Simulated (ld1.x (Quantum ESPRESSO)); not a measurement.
**Pseudopotential generation for Ra: TM, LDA (PZ)**

Task: generate the file, and judge it by its errors in other configurations, its logarithmic derivatives, its ghosts and its cutoff.

Method: ld1.x (Quantum ESPRESSO) 7.5, LDA (PZ), scalar-relativistic.

1 further run of the same task is left out (it didn't finish).

### 1 Settings

The settings as typed:

```json
{"element": "radium (Ra, Z = 88)", "type": "norm-conserving Troullier–Martins (Kleinman–Bylander form)", "frozen core": "[Rn]", "valence charge": "2", "reference configuration": "6d0 7s2 7p0", "partial waves": "7s (bound): rc 3.50 bohr; 7p (bound, empty): rc 3.80 bohr; 6d (bound, empty): rc 4.20 bohr", "local potential": "the d channel", "core correction": "Bessel-smoothed model core inside 1.34 bohr"}
```

The outer shells as boxes (Hund's rule for the drawing; the calculation is spin-unpolarised):

```
[Rn] core
6d [  ][  ][  ][  ][  ]
7s [↑↓]
7p [  ][  ][  ]
```

An earlier all-electron run gives the scale for the radii.

All-electron outer shells of the reference configuration (LDA (PZ), scalar-relativistic, ld1.x):

| shell | level (eV) | outermost node (bohr) | outermost maximum (bohr) |
| --- | --- | --- | --- |
| 6s | -35.18 | 0.86 | 1.51 |
| 6p | -16.70 | 0.98 | 1.84 |
| 7s | -3.42 | 1.99 | 4.00 |
| 6d | -1.44 | 1.22 | 3.03 |
| 7p | -1.06 | 2.56 | 5.74 |

### 2 Generation

File Ra.in:

```
 &input
   title='Ra', zed=88., rel=1, dft='PZ', iswitch=3,
   config='[Rn] 6d0 7s2 7p0',
   nld=3, rlderiv=4.55, eminld=-2.0, emaxld=5.0, deld=0.02
 /
 &inputp
   pseudotype=2, tm=.true., lloc=2,
   nlcc=.true., new_core_ps=.true., rcore=1.34,
   file_pseudopw='Ra.UPF', file_wfcaegen='ae.wfc', file_wfcncgen='nc.wfc', file_beta='beta', file_chi='chi'
 /
3
7S  1  0   2.00   0.00  3.50  3.50  0.0
7P  2  1   0.00   0.00  3.80  3.80  0.0
6D  3  2   0.00   0.00  4.20  4.20  0.0
 &test
   configts(1)='6d0 7s2 7p0'
 /
```

Launch:

```console
ld1.x < Ra.in > Ra.out
```

The output, Ra.out (without the banner and most projector matrices):

```text
     Program LD1 v.7.5
     --------------------------- All-electron run ----------------------------

     Ra
     scalar relativistic calculation

     atomic number is 88.00
     dft =PZ   lsd =0 sic =0 latt =0  beta=0.20 tr2=1.0E-14
     Exchange-correlation= PZ
                           (   1   1   0   0   0   0   0)
     mesh =1287 r(mesh) =  99.25211 a.u. xmin = -7.00 dx = 0.01250
     1 Ry =  13.60569312 eV, c = 137.03599908

     n l     nl                  e(Ry)          e(Ha)          e(eV)
     1 0     1S 1( 2.00)     -7656.0009     -3828.0005   -104165.1991
     2 0     2S 1( 2.00)     -1407.0874      -703.5437    -19144.3999
     2 1     2P 1( 6.00)     -1185.4931      -592.7465    -16129.4553
     3 0     3S 1( 2.00)      -349.0066      -174.5033     -4748.4769
     3 1     3P 1( 6.00)      -286.7930      -143.3965     -3902.0179
     4 0     4S 1( 2.00)       -85.5605       -42.7803     -1164.1099
     4 1     4P 1( 6.00)       -65.2102       -32.6051      -887.2294
     3 2     3D 1(10.00)      -229.1584      -114.5792     -3117.8588
     5 0     5S 1( 2.00)       -17.8274        -8.9137      -242.5537
     5 1     5P 1( 6.00)       -11.7305        -5.8652      -159.6014
     4 2     4D 1(10.00)       -43.5158       -21.7579      -592.0621
     6 0     6S 1( 2.00)        -2.5859        -1.2930       -35.1835
     5 2     5D 1(10.00)        -5.0897        -2.5449       -69.2490
     4 3     4F 1(14.00)       -20.0505       -10.0253      -272.8013
     6 1     6P 1( 6.00)        -1.2276        -0.6138       -16.7022
     6 2     6D 1( 0.00)        -0.1056        -0.0528        -1.4373
     7 0     7S 1( 2.00)        -0.2517        -0.1259        -3.4250
     7 1     7P 1( 0.00)        -0.0778        -0.0389        -1.0579

     final scf error:  6.9E-15 reached in  29 iterations

     Etot =  -49923.076262 Ry,  -24961.538131 Ha, -679238.055376 eV

     Ekin =   57747.477707 Ry,   28873.738853 Ha,  785694.460308 eV
     Encl = -125626.570971 Ry,  -62813.285486 Ha,-1709236.572727 eV
     Eh   =   18803.192817 Ry,    9401.596409 Ha,  255830.471202 eV
     Exc  =    -847.175815 Ry,    -423.587907 Ha,  -11526.414159 eV

     normalization and overlap integrals

     s(1S/1S) =  1.000000  <r> =   0.0146  <r2> =    0.0003  r(max) =   0.0087
     s(2S/2S) =  1.000000  <r> =   0.0612  <r2> =    0.0045  r(max) =   0.0516
     s(2P/2P) =  1.000000  <r> =   0.0564  <r2> =    0.0039  r(max) =   0.0438
     s(3S/3S) =  1.000000  <r> =   0.1579  <r2> =    0.0285  r(max) =   0.1455
     s(3P/3P) =  1.000000  <r> =   0.1612  <r2> =    0.0301  r(max) =   0.1474
     s(4S/4S) =  1.000000  <r> =   0.3440  <r2> =    0.1335  r(max) =   0.3239
     s(4P/4P) =  1.000000  <r> =   0.3690  <r2> =    0.1546  r(max) =   0.3448
     s(3D/3D) =  1.000000  <r> =   0.1463  <r2> =    0.0250  r(max) =   0.1207
     s(5S/5S) =  1.000000  <r> =   0.7309  <r2> =    0.5974  r(max) =   0.6857
     s(5P/5P) =  1.000000  <r> =   0.8254  <r2> =    0.7653  r(max) =   0.7673
     s(4D/4D) =  1.000000  <r> =   0.3845  <r2> =    0.1702  r(max) =   0.3491
     s(6S/6S) =  1.000000  <r> =   1.6708  <r2> =    3.1240  r(max) =   1.5071
     s(5D/5D) =  1.000000  <r> =   0.9962  <r2> =    1.1309  r(max) =   0.8804
     s(4F/4F) =  1.000000  <r> =   0.3877  <r2> =    0.1772  r(max) =   0.3081
     s(6P/6P) =  1.000000  <r> =   2.0968  <r2> =    4.9701  r(max) =   1.8407
     s(6D/6D) =  1.000000  <r> =   4.2233  <r2> =   21.5831  r(max) =   3.0349
     s(7S/7S) =  1.000000  <r> =   4.6760  <r2> =   24.6973  r(max) =   3.9955
     s(7P/7P) =  1.000000  <r> =   6.7720  <r2> =   52.2058  r(max) =   5.7412

     ------------------------ End of All-electron run ------------------------

     --------------------- Generating NC pseudopotential ---------------------

      Generating local pot.: lloc=2, matching radius rcloc =   4.2000

      Computing core charge for nlcc:

       r > 1.35 : true rho core
      Core charge pseudized with two Bessel functions
      Integrated core pseudo-charge :  26.98

      Wfc   7S  rcut= 3.482  Using Troullier-Martins method

      Wfc   7P  rcut= 3.753  Using Troullier-Martins method

     ------------------- End of pseudopotential generation -------------------

     [... the all-electron block is printed once more ...]


     Computing logarithmic derivative in   4.55594
     Computing logarithmic derivative in   4.55594
     Computing the partial wave expansion
     R is outside the sphere for l=    0 j= 0.00
     R is outside the sphere for l=    1 j= 0.00
       no projector for channel:   2

     ---------------------- Testing the pseudopotential ----------------------

     Ra
     scalar relativistic calculation

     atomic number is 88.00   valence charge is  2.00
     dft =PZ   lsd =0 sic =0 latt =0  beta=0.20 tr2=1.0E-14
     mesh =1287 r(mesh) =  99.25211 xmin = -7.00 dx = 0.01250

     n l     nl             e AE (Ry)        e PS (Ry)    De AE-PS (Ry)
     3 2     6D   1( 0.00)       -0.10564       -0.10564        0.00000
     1 0     7S   1( 2.00)       -0.25173       -0.25173        0.00000
     2 1     7P   1( 0.00)       -0.07775       -0.07775       -0.00000

     eps = 3.2E-17  iter =  4

     Etot =  -49923.076262 Ry,  -24961.538131 Ha, -679238.055376 eV
     Etotps =   -48.738245 Ry,     -24.369122 Ha,    -663.117604 eV

     Ekin =       0.259220 Ry,       0.129610 Ha,       3.526870 eV
     Encl =      -1.941020 Ry,      -0.970510 Ha,     -26.408924 eV
     Ehrt =       0.769132 Ry,       0.384566 Ha,      10.464577 eV
     Ecxc =     -48.226138 Ry,     -24.113069 Ha,    -656.150035 eV
     (Ecc =     -47.552203 Ry,     -23.776102 Ha,    -646.980686 eV)
     Epseu=       0.400561 Ry,       0.200280 Ha,       5.449909 eV

     ---------------------- End of pseudopotential test ----------------------
```

Run time: 2.1 s. Hardware: 1 thread, shared host. (Generation and the later configuration tests together.)

Partial waves on a coarse radial grid (AE all-electron, PS pseudo):

| r (bohr) | 7s AE | 7s PS | 7p AE | 7p PS |
| --- | --- | --- | --- | --- |
| 0.210 | -0.0656 | 0.0146 | -0.0341 | 0.0109 |
| 0.420 | 0.0483 | 0.0294 | 0.0017 | 0.0402 |
| 0.630 | 0.1524 | 0.0449 | 0.1096 | 0.0783 |
| 0.840 | -0.0047 | 0.0614 | 0.0601 | 0.1133 |
| 1.050 | -0.1745 | 0.0793 | -0.0465 | 0.1356 |
| 1.260 | -0.2516 | 0.0991 | -0.1340 | 0.1419 |
| 1.470 | -0.2370 | 0.1216 | -0.1800 | 0.1352 |
| 1.680 | -0.1618 | 0.1477 | -0.1867 | 0.1219 |
| 1.890 | -0.0566 | 0.1785 | -0.1640 | 0.1083 |
| 2.100 | 0.0569 | 0.2150 | -0.1221 | 0.0986 |
| 2.310 | 0.1652 | 0.2578 | -0.0693 | 0.0950 |
| 2.520 | 0.2611 | 0.3065 | -0.0115 | 0.0988 |
| 2.730 | 0.3414 | 0.3586 | 0.0470 | 0.1114 |
| 2.940 | 0.4057 | 0.4100 | 0.1036 | 0.1340 |
| 3.150 | 0.4548 | 0.4553 | 0.1565 | 0.1666 |
| 3.360 | 0.4901 | 0.4901 | 0.2050 | 0.2067 |
| 3.570 | 0.5135 | 0.5135 | 0.2485 | 0.2486 |
| 3.780 | 0.5267 | 0.5267 | 0.2869 | 0.2869 |
| 3.990 | 0.5314 | 0.5314 | 0.3203 | 0.3203 |
| 4.200 | 0.5290 | 0.5290 | 0.3488 | 0.3488 |
| 4.410 | 0.5210 | 0.5210 | 0.3726 | 0.3726 |
| 4.620 | 0.5084 | 0.5084 | 0.3920 | 0.3920 |
| 4.830 | 0.4923 | 0.4923 | 0.4073 | 0.4073 |
| 5.040 | 0.4735 | 0.4735 | 0.4188 | 0.4188 |
| 5.250 | 0.4528 | 0.4528 | 0.4268 | 0.4268 |
| 5.460 | 0.4308 | 0.4308 | 0.4318 | 0.4318 |

### 3 Transferability test

File Ra.test.in:

```
 &input
   title='Ra', zed=88., rel=1, dft='PZ', iswitch=2,
   config='[Rn] 6d0 7s2 7p0'
 /
 &test
   file_pseudo='Ra.UPF', nconf=10,
   configts(1)='6d0 7s2 7p0',
   configts(2)='6d0 7s1 7p0',
   configts(3)='6d0 7s1.5 7p0',
   configts(4)='6d0 7s1 7p1',
   configts(5)='6d0 7s0 7p2',
   configts(6)='6d0 7s0 7p1',
   configts(7)='6d1 7s1 7p0',
   configts(8)='6d1 7s0 7p0',
   configts(9)='6d0 7s1 7p0', lsdts(9)=1,
   configts(10)='6d0 7s1.5 7p0', lsdts(10)=1
 /
```

Launch:

```console
ld1.x < Ra.test.in > Ra.test.out
```

Ra.test.out, the pseudopotential blocks, each with the warnings that came before it:

```text
     ---------------------- Testing the pseudopotential ----------------------

     Ra
     scalar relativistic calculation

     atomic number is 88.00   valence charge is  2.00
     dft =PZ   lsd =0 sic =0 latt =0  beta=0.20 tr2=1.0E-14
     mesh =1287 r(mesh) =  99.25211 xmin = -7.00 dx = 0.01250

     n l     nl             e AE (Ry)        e PS (Ry)    De AE-PS (Ry)
     3 2     6D   1( 0.00)       -0.10564       -0.10564        0.00000
     1 0     7S   1( 2.00)       -0.25173       -0.25173        0.00000
     2 1     7P   1( 0.00)       -0.07775       -0.07775       -0.00000

     eps = 7.8E-18  iter =  4

     Etot =  -49923.076262 Ry,  -24961.538131 Ha, -679238.055375 eV
     Etotps =   -48.738245 Ry,     -24.369122 Ha,    -663.117604 eV

     Ekin =       0.259220 Ry,       0.129610 Ha,       3.526870 eV
     Encl =      -1.941020 Ry,      -0.970510 Ha,     -26.408924 eV
     Ehrt =       0.769132 Ry,       0.384566 Ha,      10.464577 eV
     Ecxc =     -48.226138 Ry,     -24.113069 Ha,    -656.150035 eV
     (Ecc =     -47.552203 Ry,     -23.776102 Ha,    -646.980686 eV)
     Epseu=       0.400561 Ry,       0.200280 Ha,       5.449909 eV

     ---------------------- End of pseudopotential test ----------------------

     BEWARE! Errors in PS-KS equations
     Warning: n=1, l=0 expected 0 nodes, found 1
     Warning: n=2, l=1 expected 0 nodes, found 1
     ---------------------- Testing the pseudopotential ----------------------

     Ra
     [...]
     n l     nl             e AE (Ry)        e PS (Ry)    De AE-PS (Ry)
     3 2     6D   1( 0.00)       -0.46534       -0.34822       -0.11712  !
     1 0     7S   1( 1.00)       -0.58504       -0.58504        0.00000
     2 1     7P   1( 0.00)       -0.35143       -0.35143        0.00000

     eps = 3.7E-31  iter =  3

     Etot =  -49922.661278 Ry,  -24961.330639 Ha, -679232.409226 eV
     Etotps =   -48.137246 Ry,     -24.068623 Ha,    -654.940595 eV
     dEtot_ae =       0.414984 Ry
     dEtot_ps =       0.600999 Ry,   Delta E=      -0.186015 Ry

     [...]
     ---------------------- End of pseudopotential test ----------------------

     ---------------------- Testing the pseudopotential ----------------------

     Ra
     [...]
     n l     nl             e AE (Ry)        e PS (Ry)    De AE-PS (Ry)
     3 2     6D   1( 0.00)       -0.27772       -0.28210        0.00439
     1 0     7S   1( 1.50)       -0.41339       -0.41573        0.00235
     2 1     7P   1( 0.00)       -0.20911       -0.21457        0.00546  !

     eps = 1.7E-16  iter =  7

     Etot =  -49922.910517 Ry,  -24961.455258 Ha, -679235.800295 eV
     Etotps =   -48.571839 Ry,     -24.285920 Ha,    -660.853539 eV
     dEtot_ae =       0.165745 Ry
     dEtot_ps =       0.166406 Ry,   Delta E=      -0.000660 Ry

     [...]
     ---------------------- End of pseudopotential test ----------------------

     ---------------------- Testing the pseudopotential ----------------------

     Ra
     [...]
     n l     nl             e AE (Ry)        e PS (Ry)    De AE-PS (Ry)
     3 2     6D   1( 0.00)       -0.17351       -0.16946       -0.00405
     1 0     7S   1( 1.00)       -0.30886       -0.30577       -0.00310
     2 1     7P   1( 1.00)       -0.12234       -0.12068       -0.00166

     eps = 5.2E-15  iter = 12

     Etot =  -49922.896585 Ry,  -24961.448292 Ha, -679235.610741 eV
     Etotps =   -48.558712 Ry,     -24.279356 Ha,    -660.674938 eV
     dEtot_ae =       0.179677 Ry
     dEtot_ps =       0.179533 Ry,   Delta E=       0.000145 Ry

     [...]
     ---------------------- End of pseudopotential test ----------------------

     ---------------------- Testing the pseudopotential ----------------------

     Ra
     [...]
     n l     nl             e AE (Ry)        e PS (Ry)    De AE-PS (Ry)
     3 2     6D   1( 0.00)       -0.23276       -0.21393       -0.01883  !
     1 0     7S   1( 0.00)       -0.35603       -0.34379       -0.01224  !
     2 1     7P   1( 2.00)       -0.15597       -0.14982       -0.00615  !

     eps = 8.3E-16  iter = 14

     Etot =  -49922.703143 Ry,  -24961.351571 Ha, -679232.978828 eV
     Etotps =   -48.368981 Ry,     -24.184491 Ha,    -658.093519 eV
     dEtot_ae =       0.373119 Ry
     dEtot_ps =       0.369263 Ry,   Delta E=       0.003856 Ry

     [...]
     ---------------------- End of pseudopotential test ----------------------

     ---------------------- Testing the pseudopotential ----------------------

     Ra
     [...]
     n l     nl             e AE (Ry)        e PS (Ry)    De AE-PS (Ry)
     3 2     6D   1( 0.00)       -0.53016       -0.48424       -0.04591  !
     1 0     7S   1( 0.00)       -0.63767       -0.60570       -0.03197  !
     2 1     7P   1( 1.00)       -0.40143       -0.38407       -0.01736  !

     eps = 2.2E-15  iter = 11

     Etot =  -49922.427197 Ry,  -24961.213598 Ha, -679229.224392 eV
     Etotps =   -48.104130 Ry,     -24.052065 Ha,    -654.490027 eV
     dEtot_ae =       0.649065 Ry
     dEtot_ps =       0.634115 Ry,   Delta E=       0.014950 Ry

     [...]
     ---------------------- End of pseudopotential test ----------------------

     Warning: convergence not achieved
     ---------------------- Testing the pseudopotential ----------------------

     Ra
     [...]
     n l     nl             e AE (Ry)        e PS (Ry)    De AE-PS (Ry)
     3 2     6D   1( 1.00)       -0.09155       -0.08753       -0.00402
     1 0     7S   1( 1.00)       -0.24081       -0.23854       -0.00227
     2 1     7P   1( 0.00)       -0.07617       -0.07709        0.00092

     eps = 1.3E-05  iter =201

     Etot =  -49922.928615 Ry,  -24961.464307 Ha, -679236.046536 eV
     Etotps =   -48.589874 Ry,     -24.294937 Ha,    -661.098918 eV
     dEtot_ae =       0.147647 Ry
     dEtot_ps =       0.148371 Ry,   Delta E=      -0.000724 Ry

     [...]
     ---------------------- End of pseudopotential test ----------------------

     ---------------------- Testing the pseudopotential ----------------------

     Ra
     [...]
     n l     nl             e AE (Ry)        e PS (Ry)    De AE-PS (Ry)
     3 2     6D   1( 1.00)       -0.42055       -0.42023       -0.00032
     1 0     7S   1( 0.00)       -0.54770       -0.54899        0.00129
     2 1     7P   1( 0.00)       -0.32363       -0.33019        0.00657  !

     eps = 1.9E-15  iter =  7

     Etot =  -49922.537886 Ry,  -24961.268943 Ha, -679230.730395 eV
     Etotps =   -48.198299 Ry,     -24.099149 Ha,    -655.771264 eV
     dEtot_ae =       0.538376 Ry
     dEtot_ps =       0.539946 Ry,   Delta E=      -0.001570 Ry

     [...]
     ---------------------- End of pseudopotential test ----------------------

     BEWARE! Errors in PS-KS equations
     ---------------------- Testing the pseudopotential ----------------------

     Ra
     [...]
     n l     nl             e AE (Ry)        e PS (Ry)    De AE-PS (Ry)
     3 2     6D   1( 0.00)       -0.47807       -0.34822       -0.12985  !
     1 0     7S   1( 1.00)       -0.60141       -0.62338        0.02197  !
     2 1     7P   1( 0.00)       -0.36405       -0.36405        0.00000
     3 2     6D   2( 0.00)       -0.44444       -0.34822       -0.09622  !
     1 0     7S   2( 0.00)       -0.55714       -0.55714        0.00000
     2 1     7P   2( 0.00)       -0.32597       -0.32597        0.00000

     eps = 2.5E-22  iter =  4

     Etot =  -49922.671348 Ry,  -24961.335674 Ha, -679232.546246 eV
     Etotps =   -48.175586 Ry,     -24.087793 Ha,    -655.462237 eV
     dEtot_ae =       0.404913 Ry
     dEtot_ps =       0.562659 Ry,   Delta E=      -0.157746 Ry

     [...]
     ---------------------- End of pseudopotential test ----------------------

     ---------------------- Testing the pseudopotential ----------------------

     Ra
     [...]
     n l     nl             e AE (Ry)        e PS (Ry)    De AE-PS (Ry)
     3 2     6D   1( 0.00)       -0.28362       -0.28803        0.00440
     1 0     7S   1( 1.00)       -0.42068       -0.42302        0.00234
     2 1     7P   1( 0.00)       -0.21434       -0.21917        0.00483
     3 2     6D   2( 0.00)       -0.27062       -0.27488        0.00426
     1 0     7S   2( 0.50)       -0.40472       -0.40700        0.00229
     2 1     7P   2( 0.00)       -0.20273       -0.20883        0.00610  !

     eps = 2.0E-16  iter =  7

     Etot =  -49922.912499 Ry,  -24961.456249 Ha, -679235.827262 eV
     Etotps =   -48.573830 Ry,     -24.286915 Ha,    -660.880620 eV
     dEtot_ae =       0.163763 Ry
     dEtot_ps =       0.164415 Ry,   Delta E=      -0.000652 Ry

     [...]
     ---------------------- End of pseudopotential test ----------------------
```

3 tests gave no usable energy difference (6d0 7s1 7p0; 6d1 7s1 7p0).

Energies count from the reference configuration 6d0 7s2 7p0; the error is all-electron less pseudo. Spin-polarised rows fill open shells by Hund's rule and count from the unpolarised reference.

```csv
valence configuration,charge,ΔE all-electron (eV),error AE − PS (meV)
6d0 7s1.5 7p0,+0.5,2.255,-9.0
6d0 7s1 7p1,0,2.445,+2.0
6d0 7s0 7p2,0,5.077,+52
6d0 7s0 7p1,+1,8.831,+203
6d1 7s0 7p0,+1,7.325,-21
6d0 7s1.5 7p0 (spin-polarised),+0.5,2.228,-8.9
```

### 4 Scattering by logarithmic derivatives

Taken from the files of the generation run. The phase is arctan(r·u′/u) with u = r·R, unwrapped, with energies in Ry. A pole is an energy at which the radial function vanishes at the test radius. The pseudo phase is shifted by a multiple of π to meet the all-electron one at the reference energy. Levels narrower than the energy grid can be missing from the poles. The last column is the largest difference on the grid between −1 and +1 Ry.

| channel | radius (bohr) | reference (Ry) | poles AE | poles PS | window around the reference with phases within 0.05 rad (Ry) | largest difference near zero (rad) |
| --- | --- | --- | --- | --- | --- | --- |
| s | 4.56 | -0.25 | 0.42, 3.52 | -0.39, 0.45, 2.84 | -0.3 to 1.5 | 3.131 |
| p | 4.56 | -0.08 | -1.20, 1.18, 4.56 | 0.07, 1.92 | -1.0 to 0.0 | 2.998 |
| d | 4.56 | -0.11 | 0.20, 2.50 | 0.20, 2.39 | below 1.0 | 0.023 |

Phases (rad) along the scan:

| E (Ry) | s AE | s PS | d AE | d PS |
| --- | --- | --- | --- | --- |
| -2.00 | 1.395 | 4.534 | 1.410 | 1.410 |
| -1.52 | 1.357 | 4.496 | 1.383 | 1.383 |
| -1.04 | 1.280 | 4.415 | 1.336 | 1.336 |
| -0.56 | 0.977 | 4.088 | 1.207 | 1.206 |
| -0.08 | -1.186 | -1.177 | -0.914 | -0.914 |
| 0.40 | -1.566 | -1.556 | -1.694 | -1.696 |
| 0.88 | -1.698 | -1.688 | -2.043 | -2.066 |
| 1.36 | -1.901 | -1.911 | -4.116 | -4.190 |
| 1.84 | -3.482 | -4.028 | -4.575 | -4.595 |
| 2.32 | -4.485 | -4.593 | -4.686 | -4.702 |
| 2.80 | -4.627 | -4.705 | -4.753 | -4.776 |
| 3.28 | -4.690 | -4.789 | -4.827 | -4.881 |
| 3.76 | -4.734 | -4.965 | -4.995 | -5.415 |
| 4.24 | -4.778 | -7.163 | -6.723 | -7.553 |
| 4.72 | -4.842 | -7.709 | -7.649 | -7.750 |

### 5 Plane-wave convergence, by spherical Bessel functions

A separate test, outside the generator: the pseudo-atom's Hamiltonian at the reference potential is diagonalised in spherical Bessel functions j_l(qr) that vanish at 20 bohr, with q² up to the cutoff.

All-electron valence levels (Ry): 7s -0.2517, 7p -0.0777, 6d -0.1056. The lowest levels of each channel (Ry) by cutoff; the last column sums, over occupied levels, occupation times the distance from the level at 400 Ry. A positive value at high cutoff is not a bound level.

| cutoff (Ry) | s #1 | s #2 | p #1 | d #1 | f #1 | Σ f·Δε (mRy) |
| --- | --- | --- | --- | --- | --- | --- |
| 6 | -0.3769 | -0.2507 | -0.0711 | -0.1031 | 0.0859 | 2.0 |
| 8 | -0.3965 | -0.2513 | -0.0738 | -0.1055 | 0.0859 | 0.8 |
| 10 | -0.3969 | -0.2514 | -0.0754 | -0.1056 | 0.0859 | 0.6 |
| 12 | -0.3983 | -0.2516 | -0.0762 | -0.1056 | 0.0859 | 0.2 |
| 400 | -0.3992 | -0.2517 | -0.0776 | -0.1056 | 0.0859 | 0.0 |

The sum stays within 10 mRy from 6 Ry or less and within 1 mRy from 8 Ry. The sum leaves out empty levels, which can need more. Ghost test: ghost state, bound below the all-electron valence or empty levels of the same l: s at -5.4 eV.

### 6 Outcome

| quantity | value |
| --- | --- |
| cutoffs for 10 and 1 mRy, occupied levels | 6 Ry or less and 8 Ry |
| bound ghosts | s at -5.43 eV |
| largest test error (AE − PS), unpolarised tests | +203 meV, for 6d0 7s0 7p1 (3 tests unsolved) |
| largest phase difference near zero energy, channels read | 3.131 rad |

**Reading.** It has a bound ghost (s), a state that the atom doesn't have, and that rules the file out. The worst unpolarised test, 6d0 7s0 7p1, is off by 203 meV on 8.8 eV; by total energies transferability rates as poor. Of the tests 3 gave no usable energy difference, which is a warning in itself. By its cutoff, 6 Ry or less for the looser tolerance, it is soft on the atom at that tolerance. Near zero energy the largest phase difference among the channels read is 3.13 rad, in the s channel. A step near π is an extra or missing state, not a misfit of shape. The pseudo curves have poles with no partner nearby in the atom's: s at -0.39 Ry, p at 0.07 Ry. At positive energy that is a spurious or a displaced resonance.
